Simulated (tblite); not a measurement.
# Si2H3Cl2OF (SMILES O[SiH2][Si](F)(Cl)Cl): a chain of runs

Aim: a structure relaxation (GFN2-xTB), then the harmonic vibrations, then the charge distribution (GFN2-xTB), then molecular dynamics (GFN2-xTB) of Si2H3Cl2OF. 

The results are computed with tblite 0.8.0.

4 further runs of the same task are left out: 4 set aside as unsound or not needed.

**1. The molecule**

Si2H3Cl2OF has 9 atoms, charge 0, and is taken as a singlet. As SMILES, `O[SiH2][Si](F)(Cl)Cl`. Geometry: relaxed at PBE0-D4/def2-TZVP. This is one conformer, not always the lowest. The run starts from this shape.

Bond lengths: O1–Si2 1.645 Å, Si2–Si3 2.336 Å, Si3–F4 1.588 Å, Si3–Cl5 2.042 Å, Si3–Cl6 2.036 Å, O1–H7 0.958 Å, Si2–H8 1.489 Å, Si2–H9 1.488 Å. Some angles: O1–Si2–Si3 106.4°, Si2–Si3–F4 112.3°, Si2–Si3–Cl5 108.6°, Si2–Si3–Cl6 112.4°, F4–Si3–Cl5 107.1°, F4–Si3–Cl6 107.2°, Cl5–Si3–Cl6 109.1°, O1–Si2–H8 112.5°, O1–Si2–H9 112.7°, Si3–Si2–H8 108.8°.

**2. A geometry optimisation at GFN2-xTB (run 1)**

Input file start.sdf:

```

     RDKit          3D

  9  8  0  0  0  0  0  0  0  0999 V2000
    1.3132   -0.9184    1.1931 O   0  0  0  0  0  0  0  0  0  0  0  0
    0.2084   -0.9545   -0.0247 Si  0  0  0  0  0  4  0  0  0  0  0  0
   -0.4811    1.2528   -0.3559 Si  0  0  0  0  0  4  0  0  0  0  0  0
    0.7068    2.1898   -0.8387 F   0  0  0  0  0  0  0  0  0  0  0  0
   -1.9007    1.2789   -1.8228 Cl  0  0  0  0  0  0  0  0  0  0  0  0
   -1.2552    2.0857    1.3330 Cl  0  0  0  0  0  0  0  0  0  0  0  0
    1.7118   -1.7406    1.4814 H   0  0  0  0  0  0  0  0  0  0  0  0
    0.7786   -1.4755   -1.2975 H   0  0  0  0  0  0  0  0  0  0  0  0
   -0.9931   -1.7644    0.3151 H   0  0  0  0  0  0  0  0  0  0  0  0
  2  1  1  0
  3  2  1  0
  4  3  1  0
  5  3  1  0
  6  3  1  0
  7  1  1  0
  8  2  1  0
  9  2  1  0
M  END
$$$$
```

Input file job.py:

```python
"""GFN2-xTB geometry optimisation with ASE"""
import json
import numpy as np
from ase.io import read
from tblite.ase import TBLite
from ase.units import Debye
from ase.optimize import BFGSLineSearch

molecule = read("start.sdf")
start = molecule.get_positions()

molecule.calc = TBLite(method="GFN2-xTB", multiplicity=1, accuracy=0.1, verbosity=0)
opt = BFGSLineSearch(molecule, trajectory="opt.traj", logfile="-")
done = opt.run(fmax=0.005, steps=500)
print("converged:", done, "after", opt.nsteps, "steps")
print(f"Energy: {molecule.get_potential_energy():.6f} eV")
print(f"Dipole: {np.linalg.norm(molecule.get_dipole_moment()) / Debye:.4f} D")
print("Charges:", np.round(molecule.get_charges(), 4))
print("Final positions (angstrom):")
for a in molecule:
    print(f"{a.symbol:<2} {a.x:12.6f} {a.y:12.6f} {a.z:12.6f}")
print(f"largest displacement {np.linalg.norm(molecule.positions - start, axis=1).max():.4f} angstrom")
json.dump(dict(energy=molecule.get_potential_energy(), forces=molecule.get_forces().tolist(), dipole=molecule.get_dipole_moment().tolist(), charges=molecule.get_charges().tolist(),
               symbols=molecule.get_chemical_symbols(), start=start.tolist(), final=molecule.positions.tolist(), success=bool(done)), open("results.json", "w"))
```

Started as:

```console
$ python job.py
```

Standard output:

```text
Step[ FC]     Time          Energy          fmax
BFGSLineSearch:    0[  0] hh:mm:ss     -627.989758       1.4380
BFGSLineSearch:    1[  2] hh:mm:ss     -628.043384       0.7138
BFGSLineSearch:    2[  4] hh:mm:ss     -628.072614       0.3269
BFGSLineSearch:    3[  6] hh:mm:ss     -628.075302       0.2287
BFGSLineSearch:    4[  7] hh:mm:ss     -628.083394       0.3075
BFGSLineSearch:    5[  9] hh:mm:ss     -628.090604       0.2578
BFGSLineSearch:    6[ 11] hh:mm:ss     -628.093212       0.1553
BFGSLineSearch:    7[ 12] hh:mm:ss     -628.095016       0.2515
BFGSLineSearch:    8[ 13] hh:mm:ss     -628.097234       0.2579
BFGSLineSearch:    9[ 14] hh:mm:ss     -628.099665       0.0988
BFGSLineSearch:   10[ 15] hh:mm:ss     -628.100559       0.1861
BFGSLineSearch:   11[ 16] hh:mm:ss     -628.102135       0.1130
BFGSLineSearch:   12[ 18] hh:mm:ss     -628.102965       0.0839
BFGSLineSearch:   13[ 19] hh:mm:ss     -628.104209       0.0586
BFGSLineSearch:   14[ 20] hh:mm:ss     -628.104854       0.0325
BFGSLineSearch:   15[ 22] hh:mm:ss     -628.105073       0.0234
[... 50 lines of this table left out ...]
BFGSLineSearch:   66[ 94] hh:mm:ss     -628.131815       0.0672
BFGSLineSearch:   67[ 95] hh:mm:ss     -628.132049       0.0405
BFGSLineSearch:   68[ 96] hh:mm:ss     -628.132172       0.0238
BFGSLineSearch:   69[ 97] hh:mm:ss     -628.132246       0.0175
BFGSLineSearch:   70[ 98] hh:mm:ss     -628.132289       0.0167
BFGSLineSearch:   71[ 99] hh:mm:ss     -628.132308       0.0097
BFGSLineSearch:   72[100] hh:mm:ss     -628.132315       0.0055
BFGSLineSearch:   73[102] hh:mm:ss     -628.132319       0.0038
converged: True after 73 steps
Energy: -628.132319 eV
Dipole: 3.9264 D
Charges: [-0.466   0.4646  0.541  -0.2812 -0.2042 -0.2047  0.3079 -0.0787 -0.0787]
Final positions (angstrom):
O      0.241732    -1.267514     1.386301
Si     0.527619    -0.840181    -0.150004
Si    -0.547568     1.178382    -0.312384
F     -0.288862     1.632571    -1.848276
Cl    -2.556678     1.190784    -0.161680
Cl     0.188368     2.721774     0.753521
H      0.557544    -2.070988     1.790177
H      1.969998    -0.742846    -0.400286
H     -0.003452    -1.848183    -1.074369
largest displacement 1.7881 angstrom
```

It took 1.2 s on 1 thread of AMD EPYC 9R45 (Zen 5), shared host.

Steps, from the record of the run:

| step | energy from the first frame kept (eV) | largest force (eV/Å) |
| --- | --- | --- |
| 0 | 0.0000 | 1.4380 |
| 3 | -0.0855 | 0.2287 |
| 6 | -0.1035 | 0.1553 |
| 9 | -0.1099 | 0.0988 |
| 12 | -0.1132 | 0.0839 |
| 15 | -0.1153 | 0.0234 |
| 18 | -0.1159 | 0.0133 |
| 21 | -0.1165 | 0.0147 |
| 24 | -0.1178 | 0.0560 |
| 27 | -0.1196 | 0.0479 |
| 30 | -0.1215 | 0.0559 |
| 33 | -0.1227 | 0.0542 |
| 36 | -0.1239 | 0.0383 |
| 39 | -0.1245 | 0.0235 |
| 42 | -0.1251 | 0.0669 |
| 45 | -0.1267 | 0.0712 |
| 48 | -0.1280 | 0.0797 |
| 51 | -0.1301 | 0.0759 |
| 54 | -0.1331 | 0.0744 |
| 57 | -0.1363 | 0.0994 |
| 60 | -0.1386 | 0.0995 |
| 63 | -0.1413 | 0.0440 |
| 66 | -0.1421 | 0.0672 |
| 69 | -0.1425 | 0.0175 |
| 72 | -0.1426 | 0.0055 |
| 73 | -0.1426 | 0.0038 |

After the run. Bond lengths: O1–Si2 1.620 Å, Si2–Si3 2.293 Å, Si3–F4 1.622 Å, Si3–Cl5 2.015 Å, Si3–Cl6 2.015 Å, O1–H7 0.953 Å, Si2–H8 1.467 Å, Si2–H9 1.467 Å. Some angles: O1–Si2–Si3 102.5°, Si2–Si3–F4 103.8°, Si2–Si3–Cl5 117.9°, Si2–Si3–Cl6 117.8°, F4–Si3–Cl5 103.2°, F4–Si3–Cl6 103.2°, Cl5–Si3–Cl6 108.7°, O1–Si2–H8 110.7°, O1–Si2–H9 110.6°, Si3–Si2–H8 113.0°.

**3. The harmonic vibrations at GFN2-xTB (run 2)**

Input file molecule.xyz:

```xyz
9

O      0.241732    -1.267514     1.386301
Si     0.527619    -0.840181    -0.150004
Si    -0.547568     1.178382    -0.312384
F     -0.288862     1.632571    -1.848276
Cl    -2.556678     1.190784    -0.161680
Cl     0.188368     2.721774     0.753521
H      0.557544    -2.070988     1.790177
H      1.969998    -0.742846    -0.400286
H     -0.003452    -1.848183    -1.074369
```

Input file job.py:

```python
"""GFN2-xTB harmonic vibrations with ASE"""
import json
import numpy as np
from ase.io import read
from tblite.ase import TBLite
from ase.units import kcal, mol as mol_
from ase.units import Debye
from ase.vibrations import Infrared
from ase.thermochemistry import IdealGasThermo

system = read("molecule.xyz")
start = system.get_positions()

system.calc = TBLite(method="GFN2-xTB", accuracy=0.1, verbosity=0)
print(f"E: {system.get_potential_energy() / (kcal / mol_):.6f} kcal/mol")
print(f"Dipole: {np.linalg.norm(system.get_dipole_moment()) / Debye:.4f} D")
print("Charges:", np.round(system.get_charges(), 4))
vib = Infrared(system, delta=0.01, nfree=2)
vib.run()
vib.summary()
nvib = 3 * len(system) - 6
keep = np.sort(np.argsort(np.abs(vib.get_energies()))[-nvib:])  # drop translations and rotations, keep imaginary modes
hnu = vib.get_energies()[keep]
thermo = IdealGasThermo(vib_energies=hnu, potentialenergy=system.get_potential_energy(), atoms=system, geometry="nonlinear",
                        symmetrynumber=1, spin=0.0, ignore_imag_modes=True)
G = thermo.get_gibbs_energy(temperature=298.15, pressure=100000.0)
H, S = thermo.get_enthalpy(298.15, verbose=False), thermo.get_entropy(298.15, 100000.0, verbose=False)
json.dump(dict(energy=system.get_potential_energy(), forces=system.get_forces().tolist(), dipole=system.get_dipole_moment().tolist(), charges=system.get_charges().tolist(),
               symbols=system.get_chemical_symbols(), start=start.tolist(), final=system.positions.tolist(), hnu=[[e.real, e.imag] for e in hnu], G=G, H=H, S=S, zpe=thermo.get_ZPE_correction(), intensities=vib.intensities[keep].tolist()), open("results.json", "w"))
```

Started as:

```console
$ python job.py
```

Standard output:

```text
E: -14485.075496 kcal/mol
Dipole: 3.9264 D
Charges: [-0.466   0.4646  0.541  -0.2812 -0.2042 -0.2047  0.3079 -0.0787 -0.0787]
-------------------------------------
 Mode    Frequency        Intensity
  #    meV     cm^-1   (D/Å)^2 amu^-1
-------------------------------------
  0    0.6i      4.7i     0.0125
  1    0.4i      3.1i     0.0193
  2    0.3i      2.1i     0.0313
  3    0.0i      0.0i     0.0000
  4    0.0       0.1      0.0000
  5    0.0       0.1      0.0000
  6    2.4      19.1      0.0005
  7   10.8      86.8      0.0014
  8   11.2      90.3      0.0019
  9   17.3     139.5      0.0540
 10   23.7     190.9      0.3387
 11   23.8     191.6      0.5125
 12   28.1     226.8      1.0687
 13   37.3     300.7      2.0591
 14   45.3     365.6      0.0794
 15   57.8     465.9      1.7049
 16   63.4     511.5      1.2377
 17   71.0     572.3      2.4597
 18   74.4     600.2      1.4912
 19   87.1     702.1      6.4826
 20   94.7     763.6      2.5122
 21   97.4     785.7      3.3759
 22  101.8     821.2      9.9949
 23  112.9     910.8      3.3737
 24  274.1    2211.0      8.6676
 25  277.7    2239.4      4.4985
 26  453.7    3659.1      0.3437
-------------------------------------
Zero-point energy: 0.983 eV
Static dipole moment: 3.926 D
Maximum force on atom in `equilibrium`: 0.0038 eV/Å

Enthalpy components at T = 298.15 K:
===============================
Enthalpy components at T = 298.15 K:
===============================
E_pot               -628.132 eV
E_ZPE                  0.983 eV
Cv_trans (0->T)        0.039 eV
Cv_rot (0->T)          0.039 eV
Cv_vib (0->T)          0.183 eV
-------------------------------
U                   -626.890 eV
===============================
(C_v -> C_p)           0.026 eV
-------------------------------
H                   -626.864 eV
===============================

Entropy components at T = 298.15 K and P = 100000.0 Pa:
=================================================
{"":15s}{"S":13s}     {"T*S:13s}
S_trans (1 bar)    0.0017883 eV/K        0.533 eV
S_rot              0.0012842 eV/K        0.383 eV
S_elec             0.0000000 eV/K        0.000 eV
S_vib              0.0012654 eV/K        0.377 eV
S (1 bar -> P)    -0.0000000 eV/K       -0.000 eV
-------------------------------------------------
S                  0.0043379 eV/K        1.293 eV
=================================================

Free energy components at T = 298.15 K and P = 100000.0 Pa:
=======================
    H       -626.864 eV
 -T*S         -1.293 eV
-----------------------
    G       -628.157 eV
=======================
```

Run time: 1.2 s. Hardware: 1 thread of AMD EPYC 9R45 (Zen 5), shared host.

**4. Energy and one-electron properties at GFN2-xTB (run 3)**

Input file start.xyz:

```xyz
9
start geometry
O      0.241732    -1.267514     1.386301
Si     0.527619    -0.840181    -0.150004
Si    -0.547568     1.178382    -0.312384
F     -0.288862     1.632571    -1.848276
Cl    -2.556678     1.190784    -0.161680
Cl     0.188368     2.721774     0.753521
H      0.557544    -2.070988     1.790177
H      1.969998    -0.742846    -0.400286
H     -0.003452    -1.848183    -1.074369
```

Input file script.py:

```python
import json
import numpy as np
from tblite.interface import Calculator
from tblite.interface import symbols_to_numbers

symbols = list(map(str, np.loadtxt("start.xyz", skiprows=2, usecols=0, dtype=str, ndmin=1)))
numbers = np.array(symbols_to_numbers(symbols))
positions = np.loadtxt("start.xyz", skiprows=2, usecols=(1, 2, 3), ndmin=2) / 0.5291772

def run(charge, uhf):
    tb = Calculator("GFN2-xTB", numbers, positions, charge=charge, uhf=uhf)
    tb.add("spin-polarization", 1.0)
    return tb.singlepoint()

states = [[0, 0], [0, 2], [0, 4]]  # charge, unpaired electrons
runs = [run(q, n) for q, n in states]
e = np.array([x.get('energy') for x in runs])
for (q, n), x in zip(states, e):
    print(f"charge {q:+d}, {n} unpaired: E = {x:.8f} Eh, relative {(x - e[0]) * 27.211386:.4f} eV")
out = {k: np.asarray(runs[0].get(k)).tolist() for k in ("energy", "gradient", "charges", "dipole", "orbital-energies", "orbital-occupations")}
out.update(symbols=symbols, positions=(positions * 0.529177210903).tolist(), state_energies=e.tolist(), state_charges=[x.get("charges").tolist() for x in runs])
json.dump(out, open("results.json", "w"))
```

Started as:

```console
$ python script.py
```

Standard output:

```text
------------------------------------------------------------
  cycle        total energy    energy error   density error
------------------------------------------------------------
      1     -22.70026792934  -2.2782607E+01   2.4768207E-01
      2     -23.04394762187  -3.4367969E-01   1.4434952E-01
      3     -23.07322982155  -2.9282200E-02   7.2838818E-02
[... 11 lines of this table left out ...]
     15     -23.08343714056  -5.8914829E-09   1.0733582E-05
------------------------------------------------------------

 total:                                   0.012 sec
------------------------------------------------------------
  cycle        total energy    energy error   density error
------------------------------------------------------------
      1     -22.55946631528  -2.2641806E+01   2.9872197E-01
      2     -22.85675153861  -2.9728522E-01   1.8337150E-01
      3     -22.84204805729   1.4703481E-02   1.2979500E-01
[... 11 lines of this table left out ...]
     15     -22.92009235999  -2.2810767E-08   1.8356171E-05
------------------------------------------------------------

 total:                                   0.012 sec
------------------------------------------------------------
  cycle        total energy    energy error   density error
------------------------------------------------------------
      1     -22.43407902999  -2.2516418E+01   3.2243697E-01
      2     -22.50258529745  -6.8506267E-02   2.2032382E-01
      3     -22.34966532445   1.5291997E-01   1.8146281E-01
[... 18 lines of this table left out ...]
     22     -22.69929640605  -6.1365242E-09   1.6622536E-05
------------------------------------------------------------

 total:                                   0.016 sec
charge +0, 0 unpaired: E = -23.08343714 Eh, relative 0.0000 eV
charge +0, 2 unpaired: E = -22.92009236 Eh, relative 4.4448 eV
charge +0, 4 unpaired: E = -22.69929641 Eh, relative 10.4530 eV
```

Wall time 0.14 s (1 thread of AMD EPYC 9R45 (Zen 5), shared host).

Atomic charges (e):

| atom | Mulliken |
| --- | --- |
| O1 | -0.466 |
| Si2 | +0.465 |
| Si3 | +0.541 |
| F4 | -0.281 |
| Cl5 | -0.204 |
| Cl6 | -0.205 |
| H7 | +0.308 |
| H8 | -0.079 |
| H9 | -0.079 |

**5. Molecular dynamics at GFN2-xTB (coupling 0.01 1/fs, NVTBerendsen dynamics, md temperature 300 K, start temperature 600 K) (run 4)**

Input file geom.xyz:

```xyz
9

O      0.241732    -1.267514     1.386301
Si     0.527619    -0.840181    -0.150004
Si    -0.547568     1.178382    -0.312384
F     -0.288862     1.632571    -1.848276
Cl    -2.556678     1.190784    -0.161680
Cl     0.188368     2.721774     0.753521
H      0.557544    -2.070988     1.790177
H      1.969998    -0.742846    -0.400286
H     -0.003452    -1.848183    -1.074369
```

Input file script.py:

```python
"""GFN2-xTB molecular dynamics with ASE"""
import json
import numpy as np
from ase.io import read
from tblite.ase import TBLite
from ase.units import Debye
from ase import units
from ase.md.velocitydistribution import MaxwellBoltzmannDistribution, Stationary, ZeroRotation
from ase.md.nvtberendsen import NVTBerendsen

system = read("geom.xyz")
start = system.get_positions()

system.calc = TBLite(method="GFN2-xTB", verbosity=0)
MaxwellBoltzmannDistribution(system, temperature_K=600, rng=np.random.default_rng(800))
Stationary(system)
ZeroRotation(system)
dyn = NVTBerendsen(system, timestep=0.5 * units.fs, temperature_K=300, taut=100 * units.fs, trajectory="md.traj", logfile="-", loginterval=10)
dyn.run(600)
print(f"Potential energy: {system.get_potential_energy():.6f} eV")
print(f"Dipole: {np.linalg.norm(system.get_dipole_moment()) / Debye:.4f} D")
for a, q in zip(system, system.get_charges()):
    print(f"{a.symbol}{a.index + 1} {q:+.4f}")
print("Final positions (angstrom):")
for a in system:
    print(f"{a.symbol:<2} {a.x:12.6f} {a.y:12.6f} {a.z:12.6f}")
json.dump(dict(energy=system.get_potential_energy(), forces=system.get_forces().tolist(), dipole=system.get_dipole_moment().tolist(), charges=system.get_charges().tolist(),
               symbols=system.get_chemical_symbols(), start=start.tolist(), final=system.positions.tolist()), open("results.json", "w"))
```

Started as:

```console
$ python script.py
```

Standard output:

```text
Time[ps]      Etot[eV]     Epot[eV]     Ekin[eV]    T[K]
0.0000        -627.2886    -628.1323       0.8437   725.2
0.0050        -627.3093    -627.9432       0.6340   545.0
0.0100        -627.3176    -627.6895       0.3719   319.6
0.0150        -627.3156    -627.6176       0.3020   259.6
0.0200        -627.3152    -627.7158       0.4006   344.4
0.0250        -627.3209    -627.8180       0.4970   427.3
0.0300        -627.3272    -627.7810       0.4538   390.1
0.0350        -627.3303    -627.7160       0.3857   331.6
0.0400        -627.3335    -627.7597       0.4262   366.3
0.0450        -627.3367    -627.7368       0.4001   343.9
0.0500        -627.3361    -627.6027       0.2666   229.2
0.0550        -627.3314    -627.5759       0.2445   210.2
0.0600        -627.3268    -627.6457       0.3188   274.1
0.0650        -627.3281    -627.7664       0.4383   376.8
0.0700        -627.3358    -627.8822       0.5465   469.7
0.0750        -627.3457    -627.8905       0.5447   468.2
[... 37 lines of this table left out ...]
0.2650        -627.3953    -627.6325       0.2372   203.9
0.2700        -627.3902    -627.6862       0.2961   254.5
0.2750        -627.3907    -627.8076       0.4169   358.3
0.2800        -627.3956    -627.8672       0.4716   405.4
0.2850        -627.4006    -627.8150       0.4144   356.2
0.2900        -627.4021    -627.7207       0.3185   273.8
0.2950        -627.3987    -627.6779       0.2792   240.0
0.3000        -627.3964    -627.7088       0.3123   268.5
Potential energy: -627.708763 eV
Dipole: 4.6112 D
O1 -0.4583
Si2 +0.4665
Si3 +0.5566
F4 -0.2598
Cl5 -0.1626
Cl6 -0.3049
H7 +0.3174
H8 -0.0858
H9 -0.0690
Final positions (angstrom):
O     -0.130083    -1.678461     1.059911
Si     0.629211    -0.786621    -0.032565
Si    -0.535033     1.133919    -0.225332
F     -0.336885     1.580838    -1.732972
Cl    -2.514442     1.081838    -0.074815
Cl     0.241564     3.036199     0.593290
H     -0.074248    -2.623341     1.044549
H      2.022386    -0.330118     0.287771
H      0.846495    -1.690833    -1.126940
```

Run time: 3.9 s. Hardware: 1 thread of AMD EPYC 9R45 (Zen 5), shared host.

Step by step:

| step | potential energy change (eV) | largest force (eV/Å) | temperature (K) |
| --- | --- | --- | --- |
| 0 | 0.0000 | 0.0038 | 725 |
| 30 | 0.5147 | 4.1578 | 260 |
| 60 | 0.3513 | 2.1512 | 390 |
| 90 | 0.3956 | 1.7801 | 344 |
| 120 | 0.4867 | 2.6616 | 274 |
| 150 | 0.2419 | 2.4796 | 468 |
| 180 | 0.4521 | 3.6721 | 290 |
| 210 | 0.3019 | 2.2019 | 403 |
| 240 | 0.5540 | 2.6490 | 194 |
| 270 | 0.3546 | 1.4803 | 367 |
| 300 | 0.2893 | 2.7734 | 406 |
| 330 | 0.3148 | 2.4859 | 377 |
| 360 | 0.3416 | 3.2596 | 348 |
| 390 | 0.4210 | 3.4078 | 280 |
| 420 | 0.3109 | 2.1215 | 369 |
| 450 | 0.5289 | 2.3723 | 183 |
| 480 | 0.4248 | 1.9317 | 284 |
| 510 | 0.2052 | 1.4470 | 461 |
| 540 | 0.4461 | 3.4384 | 254 |
| 570 | 0.3174 | 1.8936 | 356 |
| 600 | 0.4236 | 1.8600 | 268 |

**6. Outcome**

| quantity | value |
| --- | --- |
| run 1, GFN2-xTB: total energy at the end | -23.08344 Eh |
| run 1, GFN2-xTB: dipole moment | 3.93 D |
| run 2, GFN2-xTB: largest force on an atom | 0.004 eV/Å |
| run 2, GFN2-xTB: lowest harmonic wavenumber | 19 cm⁻¹ |
| run 2, GFN2-xTB: highest harmonic wavenumber | 3659 cm⁻¹ |
| run 2, GFN2-xTB: zero-point energy | 94.8 kJ/mol |
| run 2, GFN2-xTB: ideal-gas entropy at 298.15 K and 100000 Pa (symmetry number 1 as used) | 100.0 cal/(mol K) |
| run 3, GFN2-xTB: HOMO energy | -10.86 eV |
| run 3, GFN2-xTB: LUMO energy | -6.15 eV |
| run 3, GFN2-xTB: HOMO–LUMO gap | 4.71 eV |
| run 4, GFN2-xTB: potential energy of the last frame | -23.06787 Eh |

In words: The optimisation (run 1, GFN2-xTB) took 73 steps and changed the energy by -0.143 eV. Mulliken charges (run 1, GFN2-xTB) run from -0.47 on O1 to +0.54 on Si3. Mulliken charges (run 4, GFN2-xTB) run from -0.46 on O1 to +0.56 on Si3. The run spans only 300 fs, so it is not equilibrated: the temperature averages 316 K over its second half, against 725 K at the start, as kinetic energy flows into the vibrations of a start near a minimum.
